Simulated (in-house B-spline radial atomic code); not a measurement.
# Hs²⁷⁺: binding energies from hole states, part 2 of 2

Aim: binding energies of the shells of Hs²⁷⁺, from runs with electrons taken out, set against the orbital energies of the parent.

Calculated with an in-house B-spline radial atomic code; Dirac-Coulomb Hartree-Fock. Aim: binding energies of the shells of Hs²⁷⁺, from runs with electrons taken out, set against the orbital energies of the parent. The steps go on from the part before.

### Step 6. The 4d3/2 hole

The run's settings:

```ini
Z = 108
electrons = 80.0
configuration = 1s2 2s2 2p6 3s2 3p6 3d10 4s2 4p6 4d-3 4d+6 4f14 5s2 5p6 5d10 5f1 6s2
hamiltonian = dirac
method = hf
spin_polarised = False
nucleus = fermi
rms_radius = 5.966643181944908
mass_number = 269
atomic_mass = 269.133649
speed_of_light = 137.035999084
```

Results of the run:

```text
{
  "status": "converged",
  "iterations": 9,
  "energy [hartree]": {"total": -42475.6144873, "kinetic": 58396.3268896, "nuclear": -113177.863616, "coulomb": 12897.3359368, "exact_exchange": -591.413697611},
  "breit [hartree]": {"gaunt": 76.59966, "retardation": -7.835109, "frequency_dependence": -2.167985},
  "qed [hartree]": {"self_energy": 71.58759, "uehling": -23.75371, "wichmann_kroll": 1.467232},
  "recoil [hartree]": 0.04413803,
  "total_with_corrections [hartree]": -42359.6726692,
  "orbitals [hartree, bohr; first row names the columns]": [
    ["name", "occ", "eps", "<r>"],
    ["1s1/2", 2.0, -6442.5099, 0.010518],
    ["2s1/2", 2.0, -1318.5456, 0.043177],
    ["2p1/2", 2.0, -1280.1776, 0.033923],
    ["2p3/2", 4.0, -955.45426, 0.046566],
    ["3s1/2", 2.0, -375.39276, 0.11373],
    ["3p1/2", 2.0, -357.44333, 0.10565],
    ["3p3/2", 4.0, -278.88761, 0.12803],
    ["3d3/2", 4.0, -251.44821, 0.10961],
    ["3d5/2", 6.0, -237.58775, 0.1157],
    ["4s1/2", 2.0, -127.46202, 0.24334],
    ["4p1/2", 2.0, -118.66451, 0.23931],
    ["4p3/2", 4.0, -96.334602, 0.27903],
    ["4d3/2", 3.0, -83.058581, 0.27174],
    ["4d5/2", 6.0, -79.263819, 0.28127],
    ["4f5/2", 6.0, -61.720117, 0.26061],
    ["4f7/2", 8.0, -60.775819, 0.26566],
    ["5s1/2", 2.0, -52.239651, 0.47508],
    ["5p1/2", 2.0, -48.249813, 0.48302],
    ["5p3/2", 4.0, -41.431902, 0.5494],
    ["5d3/2", 4.0, -35.316911, 0.56822],
    ["5d5/2", 6.0, -34.253705, 0.58772],
    ["5f5/2", 0.42857, -27.342278, 0.62243],
    ["5f7/2", 0.57143, -27.08861, 0.63055],
    ["6s1/2", 2.0, -26.648053, 0.83798]
  ],
  "sum_r [bohr^k]": {"-1": 1048.551, "1": 22.93425, "2": 11.00521},
  "energy_minus_base [hartree]": 80.1957969,
  "energy_minus_base_with_corrections [hartree]": 80.0791357
}
```

Run time: 1.2 s. Hardware: 1 thread, shared host.

### Step 7. The 4d5/2 hole

Settings: those of step 6 with these lines changed.

```diff
@@ -2,3 +2,3 @@
 electrons = 80.0
-configuration = 1s2 2s2 2p6 3s2 3p6 3d10 4s2 4p6 4d-3 4d+6 4f14 5s2 5p6 5d10 5f1 6s2
+configuration = 1s2 2s2 2p6 3s2 3p6 3d10 4s2 4p6 4d-4 4d+5 4f14 5s2 5p6 5d10 5f1 6s2
 hamiltonian = dirac
```

Results of the run:

```text
{
  "status": "converged",
  "iterations": 9,
  "energy [hartree]": {"total": -42479.3834538, "kinetic": 58407.9864264, "nuclear": -113197.854253, "coulomb": 12902.152805, "exact_exchange": -591.668431916},
  "breit [hartree]": {"gaunt": 76.65119, "retardation": -7.83567, "frequency_dependence": -2.165008},
  "qed [hartree]": {"self_energy": 71.57896, "uehling": -23.75327, "wichmann_kroll": 1.467207},
  "recoil [hartree]": 0.04412795,
  "total_with_corrections [hartree]": -42363.3959142,
  "orbitals [hartree, bohr; first row names the columns]": [
    ["name", "occ", "eps", "<r>"],
    ["1s1/2", 2.0, -6442.3211, 0.010518],
    ["2s1/2", 2.0, -1318.3943, 0.043178],
    ["2p1/2", 2.0, -1280.0781, 0.033926],
    ["2p3/2", 4.0, -955.26106, 0.046567],
    ["3s1/2", 2.0, -375.29992, 0.11374],
    ["3p1/2", 2.0, -357.37678, 0.10565],
    ["3p3/2", 4.0, -278.78718, 0.12803],
    ["3d3/2", 4.0, -251.45618, 0.10949],
    ["3d5/2", 6.0, -237.43512, 0.11582],
    ["4s1/2", 2.0, -127.41603, 0.24338],
    ["4p1/2", 2.0, -118.88374, 0.23939],
    ["4p3/2", 4.0, -96.172384, 0.27914],
    ["4d3/2", 4.0, -83.056021, 0.27054],
    ["4d5/2", 5.0, -79.200875, 0.28269],
    ["4f5/2", 6.0, -61.830769, 0.26077],
    ["4f7/2", 8.0, -60.621425, 0.26573],
    ["5s1/2", 2.0, -52.227428, 0.47518],
    ["5p1/2", 2.0, -48.264776, 0.48291],
    ["5p3/2", 4.0, -41.415051, 0.54959],
    ["5d3/2", 4.0, -35.344763, 0.56909],
    ["5d5/2", 6.0, -34.225422, 0.58685],
    ["5f5/2", 0.42857, -27.343447, 0.6224],
    ["5f7/2", 0.57143, -27.07671, 0.6309],
    ["6s1/2", 2.0, -26.644689, 0.83808]
  ],
  "sum_r [bohr^k]": {"-1": 1048.737, "1": 22.92893, "2": 11.00383},
  "energy_minus_base [hartree]": 76.4268303,
  "energy_minus_base_with_corrections [hartree]": 76.3558907
}
```

Wall time 1.2 s (1 thread, shared host).

### Step 8. The 4f5/2 hole

Settings: those of step 7 with these lines changed.

```diff
@@ -2,3 +2,3 @@
 electrons = 80.0
-configuration = 1s2 2s2 2p6 3s2 3p6 3d10 4s2 4p6 4d-4 4d+5 4f14 5s2 5p6 5d10 5f1 6s2
+configuration = 1s2 2s2 2p6 3s2 3p6 3d10 4s2 4p6 4d10 4f-5 4f+8 5s2 5p6 5d10 5f1 6s2
 hamiltonian = dirac
```

Results of the run:

```text
{
  "status": "converged",
  "iterations": 9,
  "energy [hartree]": {"total": -42496.9076061, "kinetic": 58425.8154134, "nuclear": -113228.917351, "coulomb": 12898.8640873, "exact_exchange": -592.669755595},
  "breit [hartree]": {"gaunt": 76.71697, "retardation": -7.851351, "frequency_dependence": -2.167741},
  "qed [hartree]": {"self_energy": 71.58803, "uehling": -23.75251, "wichmann_kroll": 1.467162},
  "recoil [hartree]": 0.04413771,
  "total_with_corrections [hartree]": -42380.8629149,
  "orbitals [hartree, bohr; first row names the columns]": [
    ["name", "occ", "eps", "<r>"],
    ["1s1/2", 2.0, -6442.0271, 0.010518],
    ["2s1/2", 2.0, -1318.2101, 0.043182],
    ["2p1/2", 2.0, -1279.8318, 0.033929],
    ["2p3/2", 4.0, -955.12353, 0.046574],
    ["3s1/2", 2.0, -375.42877, 0.11376],
    ["3p1/2", 2.0, -357.43697, 0.10567],
    ["3p3/2", 4.0, -278.95173, 0.12806],
    ["3d3/2", 4.0, -251.45451, 0.10949],
    ["3d5/2", 6.0, -237.62444, 0.11574],
    ["4s1/2", 2.0, -127.58277, 0.2433],
    ["4p1/2", 2.0, -118.91639, 0.2393],
    ["4p3/2", 4.0, -96.406787, 0.27894],
    ["4d3/2", 4.0, -82.983616, 0.27048],
    ["4d5/2", 6.0, -79.303431, 0.28116],
    ["4f5/2", 5.0, -61.906781, 0.26043],
    ["4f7/2", 8.0, -60.85711, 0.26539],
    ["5s1/2", 2.0, -52.251638, 0.47497],
    ["5p1/2", 2.0, -48.26964, 0.48282],
    ["5p3/2", 4.0, -41.437801, 0.54934],
    ["5d3/2", 4.0, -35.342039, 0.56907],
    ["5d5/2", 6.0, -34.257103, 0.58766],
    ["5f5/2", 0.42857, -27.332472, 0.62276],
    ["5f7/2", 0.57143, -27.099968, 0.63028],
    ["6s1/2", 2.0, -26.651376, 0.8379]
  ],
  "sum_r [bohr^k]": {"-1": 1049.024, "1": 22.93817, "2": 11.00523},
  "energy_minus_base [hartree]": 58.9026781,
  "energy_minus_base_with_corrections [hartree]": 58.8888899
}
```

Run time: 1.2 s. Hardware: 1 thread, shared host.

### Step 9. The 4f7/2 hole

Settings: those of step 8 with these lines changed.

```diff
@@ -2,3 +2,3 @@
 electrons = 80.0
-configuration = 1s2 2s2 2p6 3s2 3p6 3d10 4s2 4p6 4d10 4f-5 4f+8 5s2 5p6 5d10 5f1 6s2
+configuration = 1s2 2s2 2p6 3s2 3p6 3d10 4s2 4p6 4d10 4f-6 4f+7 5s2 5p6 5d10 5f1 6s2
 hamiltonian = dirac
```

Results of the run:

```text
{
  "status": "converged",
  "iterations": 9,
  "energy [hartree]": {"total": -42497.9850067, "kinetic": 58428.8623867, "nuclear": -113235.201548, "coulomb": 12901.0956083, "exact_exchange": -592.741453971},
  "breit [hartree]": {"gaunt": 76.74125, "retardation": -7.851354, "frequency_dependence": -2.167097},
  "qed [hartree]": {"self_energy": 71.58398, "uehling": -23.75236, "wichmann_kroll": 1.467152},
  "recoil [hartree]": 0.04413415,
  "total_with_corrections [hartree]": -42381.919307,
  "orbitals [hartree, bohr; first row names the columns]": [
    ["name", "occ", "eps", "<r>"],
    ["1s1/2", 2.0, -6441.9672, 0.010518],
    ["2s1/2", 2.0, -1318.1473, 0.043182],
    ["2p1/2", 2.0, -1279.7712, 0.033929],
    ["2p3/2", 4.0, -955.05858, 0.046574],
    ["3s1/2", 2.0, -375.37617, 0.11376],
    ["3p1/2", 2.0, -357.43536, 0.10568],
    ["3p3/2", 4.0, -278.86626, 0.12806],
    ["3d3/2", 4.0, -251.51293, 0.10954],
    ["3d5/2", 6.0, -237.49205, 0.11571],
    ["4s1/2", 2.0, -127.56164, 0.24332],
    ["4p1/2", 2.0, -118.9911, 0.23931],
    ["4p3/2", 4.0, -96.351905, 0.27899],
    ["4d3/2", 4.0, -83.13067, 0.2704],
    ["4d5/2", 6.0, -79.183389, 0.2813],
    ["4f5/2", 6.0, -61.947089, 0.26046],
    ["4f7/2", 7.0, -60.794988, 0.26548],
    ["5s1/2", 2.0, -52.246974, 0.47501],
    ["5p1/2", 2.0, -48.278311, 0.48276],
    ["5p3/2", 4.0, -41.430113, 0.54942],
    ["5d3/2", 4.0, -35.352699, 0.56896],
    ["5d5/2", 6.0, -34.245149, 0.58783],
    ["5f5/2", 0.42857, -27.358213, 0.62204],
    ["5f7/2", 0.57143, -27.075583, 0.63098],
    ["6s1/2", 2.0, -26.649994, 0.83794]
  ],
  "sum_r [bohr^k]": {"-1": 1049.082, "1": 22.93591, "2": 11.00486},
  "energy_minus_base [hartree]": 57.8252775,
  "energy_minus_base_with_corrections [hartree]": 57.8324979
}
```

It took 1.2 s on 1 thread, shared host.

### Step 10. Binding energies

What follows sums up all 2 parts.

| hole | ΔSCF (eV) | with Breit, QED, recoil (eV) | −ε of the parent (eV) | −ε less ΔSCF (eV) |
| --- | --- | --- | --- | --- |
| 3d5/2 | 6351.33 | 6340.12 | 6380.55 | 29.22 |
| 4s | 3387.46 | 3375.27 | 3398.05 | 10.59 |
| 4p1/2 | 3152.69 | 3140.67 | 3163.69 | 11.00 |
| 4p3/2 | 2545.10 | 2540.04 | 2553.57 | 8.47 |
| 4d3/2 | 2182.24 | 2179.06 | 2191.31 | 9.07 |
| 4d5/2 | 2079.68 | 2077.75 | 2088.09 | 8.41 |
| 4f5/2 | 1602.82 | 1602.45 | 1612.63 | 9.80 |
| 4f7/2 | 1573.51 | 1573.70 | 1582.95 | 9.44 |

Koopmans' values overshoot, as they freeze the orbitals; relaxation lowers the cost by 29.2 eV for 3d5/2 and 9.44 eV for 4f7/2. The spin-orbit splitting of the 4f hole is 28.75 eV with those corrections. Two partly filled shells share a symmetry and can mix in the average, which may lower the energy, in these hole states: 4f5/2; 4f7/2. Values are for the free ion, measured from the vacuum level.
